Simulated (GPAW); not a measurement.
Crystal: TbO.

```
Tb O
1.0
     2.78384    0.00000    0.00000
     0.00000    2.78384    0.00000
     0.00000    0.00000    2.78384
Tb O
1 1
Direct
  0.00000 0.00000 0.00000
  0.50000 0.50000 0.50000
```

The cell comes from a database or a generator and needn't be the stable form of this composition.

Base run:

```yaml
Program: GPAW 26.7.0
Functional: r2SCAN
Potentials_or_basis: GPAW PAW data sets (gpaw-data 1.2.1)
Cutoff: 800 eV
Basis: pw
k_mesh: 7 × 7 × 7
Occupations: gaussian, width 0.05 eV
Spin: no spin polarisation
Hubbard_terms: Tb f U = 3 eV
```

Its results: band gap on the k mesh none (metal or under the smearing width); pressure 42.2 GPa.

Question: The run is repeated on the same cell with these changes: spin from no spin polarisation to collinear spin, zero start; hubbard terms from Tb f U = 3 eV to none. What comes out?

Answer: Band gap on the k mesh none (metal or under the smearing width); pressure 34.5 GPa; net moment 0.00 μB per cell.

Several settings changed at once, so the effect can't be laid on one alone.

Caveats: one-centre terms of the f shell are cut off; the pressure on the cell as given is tens of GPa; the PAW data sets were made with another functional, which shifts forces and pressure a little; an odd number of electrons without spin polarisation forces a metal (some runs); a magnetic or distorted state may lie lower (some runs); U without spin polarisation on a metal has little footing (some runs); the magnetic or orbital state may not be the lowest (some runs).

Wall times with 2 atoms in the input: r2SCAN+U single point, 37 s; r2SCAN single point, 62 s. They ran on one thread of Arm Neoverse V2. This isn't a like-for-like benchmark. The hosts were shared with other jobs, which can slow a run.
